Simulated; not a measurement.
**Li2AuCl3: one candidate of a structure search**

Aim: relax a trial structure of Li2AuCl3 and see where it ends.

Computed with an electronic-structure code (DFT PBE, scalar-relativistic, plane waves, PAW, unless a step's input says otherwise).

### 1 The system as given

Symmetry: P4/mmm, No. 123, tetragonal system. The conventional cell has a = 4.425 Å, b = 4.425 Å, c = 8.043 Å, α = 90.00°, β = 90.00°, γ = 90.00°. Li (site symmetry 4mm) has 1 Au at 2.47 Å and 1 Li at 3.11 Å and 8 Cl at 3.31 to 3.49 Å as nearest neighbours. Au (site symmetry 4/mmm) is surrounded by 4 Cl at 2.21 Å and 2 Li at 2.47 Å. Around Cl (site symmetry mmm) lie 2 Au at 2.21 Å. Around Cl (site symmetry 4/mmm) lie 8 Li at 3.49 Å.

Structure file:

```cif
data_structure
_symmetry_space_group_name_H-M 'P 1'
_symmetry_Int_Tables_number 1
_cell_length_a 4.4254
_cell_length_b 4.4254
_cell_length_c 8.0432
_cell_angle_alpha 90.000
_cell_angle_beta 90.000
_cell_angle_gamma 90.000
_cell_volume 157.52
loop_
_atom_site_label
_atom_site_type_symbol
_atom_site_fract_x
_atom_site_fract_y
_atom_site_fract_z
_atom_site_occupancy
Li1 Li 0.00000 0.00000 0.80671 1
Li2 Li 0.00000 0.00000 0.19329 1
Au1 Au 0.00000 0.00000 0.50000 1
Cl1 Cl 0.00000 0.50000 0.50000 1
Cl2 Cl 0.50000 0.00000 0.50000 1
Cl3 Cl 0.50000 0.50000 0.00000 1
```

Recipe of the guess: random cell by space group and Wyckoff sites (P4/mmm, No. 123). The dimensions are guesses.

### 2 The guess as it stands, on a coarse mesh

input.yaml reads:

```yaml
crystal:
  lattice:
    - [4.42537425, 0.0, 0.0]
    - [0.0, 4.42537425, 0.0]
    - [0.0, 0.0, 8.04323765]
  atoms:
    - { symbol: Li, position: [0.0, 0.0, 0.80670808] }
    - { symbol: Li, position: [0.0, 0.0, 0.19329192] }
    - { symbol: Au, position: [0.0, 0.0, 0.5] }
    - { symbol: Cl, position: [0.0, 0.5, 0.5] }
    - { symbol: Cl, position: [0.5, 0.0, 0.5] }
    - { symbol: Cl, position: [0.5, 0.5, 0.0] }
basis:
  ecutwfc: 420
kpoints:
  mp_grid: { grid: [4, 4, 2] }
hamiltonian:
  xc: pbe
scf:
  occupations: { method: gaussian, width: 0.1 }
  lower_state_search: "off"
output:
  forces: true
  stress: true
  eigenvalues: true
```

The run is started by

```
> dft run input.yaml --threads 1 --pin off --max-ram 2048MiB --backend cpu --events-out ev --progress --plain --runs-dir out
```

Output, cut to the lines that bear on the results:

```text
[...]
SCF converged after 8 iterations
Free energy (F): -16798.549629 eV
[...]
E sigma→0 (E₀):  -16798.541676 eV
Entropy (-TS):   -0.015907 eV (-2.651 meV/atom)
Fermi energy:    4.995762 eV
[...]
--- Forces (eV/Å), atoms counted from 1 ---
  atom   1  Li    -0.00000000     0.00000000     0.33891425
  atom   2  Li    -0.00000000     0.00000000    -0.33891425
  atom   3  Au    -0.00000000     0.00000000     0.00000000
  atom   4  Cl     0.00000000    -0.00000000     0.00000000
  atom   5  Cl     0.00000000    -0.00000000     0.00000000
  atom   6  Cl     0.00000000     0.00000000     0.00000000
[...]
--- Stress (GPa, compression-positive) ---
       18.034401       0.000000       0.000000
        0.000000      18.034401       0.000000
        0.000000       0.000000       1.615759
  P = ⅓ Tr σ = 12.5615 GPa (125.615 kbar)
--- Band table (eV; the first three rows and the last of 12) ---
[...]
```

Run time: 3 s. Hardware: 1 thread of Arm Neoverse V2, shared host; peak memory 0.37 GiB.

Read-out: pressure 12.6 GPa, largest force 0.34 eV/Å, gap on this mesh none (metal). A cheap, loose relaxation comes first.

### 3 Spin check on a coarse mesh

input.yaml, as its differences from that of step 2:

```diff
@@ -8,3 +8,3 @@
     - { symbol: Li, position: [0.0, 0.0, 0.19329192] }
-    - { symbol: Au, position: [0.0, 0.0, 0.5] }
+    - { symbol: Au, position: [0.0, 0.0, 0.5], spin: 1.0 }
     - { symbol: Cl, position: [0.0, 0.5, 0.5] }
@@ -25 +25,4 @@
   eigenvalues: true
+  populations: true
+magnetization:
+  spin_polarized: true
```

The run is started by

```
> dft run input.yaml --threads 1 --pin off --max-ram 2048MiB --backend cpu --events-out ev --progress --plain --runs-dir out
```

Output, cut to the lines that bear on the results:

```text
[...]
SCF converged after 17 iterations
Magnetization: -0.0000 μB (23.0000 up, 23.0000 down)
Absolute magnetization: 0.0000 μB (∫|ρ↑−ρ↓|, with the PAW one-centre terms)
Spin contamination: 0.0000 ħ² per cell (⟨S²⟩ above its minimum at these occupations)
[...]
        0.000000       0.000000       1.615566
  P = ⅓ Tr σ = 12.5616 GPa (125.616 kbar)
--- Band table (eV; the first three rows and the last of 24) ---
[...]
--- Löwdin populations: 6 sites ---
  site symbol       q [e]    m [muB]
     0     Li      2.3374     0.0000
     1     Li      2.3374     0.0000
     2     Au     18.4429    -0.0000
     3     Cl      7.4034    -0.0000
     4     Cl      7.4034    -0.0000
     5     Cl      7.6783    -0.0000
  spilling = 0.008635 (of n_electrons = 46.000000)
```

Run time: 10 s. Hardware: 1 thread of Arm Neoverse V2, shared host; peak memory 0.42 GiB.

Site by site:

| atom | Löwdin electrons |
| --- | --- |
| Li1 | 2.34 |
| Li2 | 2.34 |
| Au3 | 18.44 |
| Cl4 | 7.40 |
| Cl5 | 7.40 |
| Cl6 | 7.68 |

The Löwdin counts miss 0.40 of the 46 electrons, which the atomic orbitals do not span, so they are no charges.

The same cell is solved with trial moments on Au. The largest site moment that stays is 0.00 μB and the cell's total 0.00 μB. The workflow keeps spin only above 0.25 μB on a site, so the next run goes without spin.

[end of part 1 of 3]
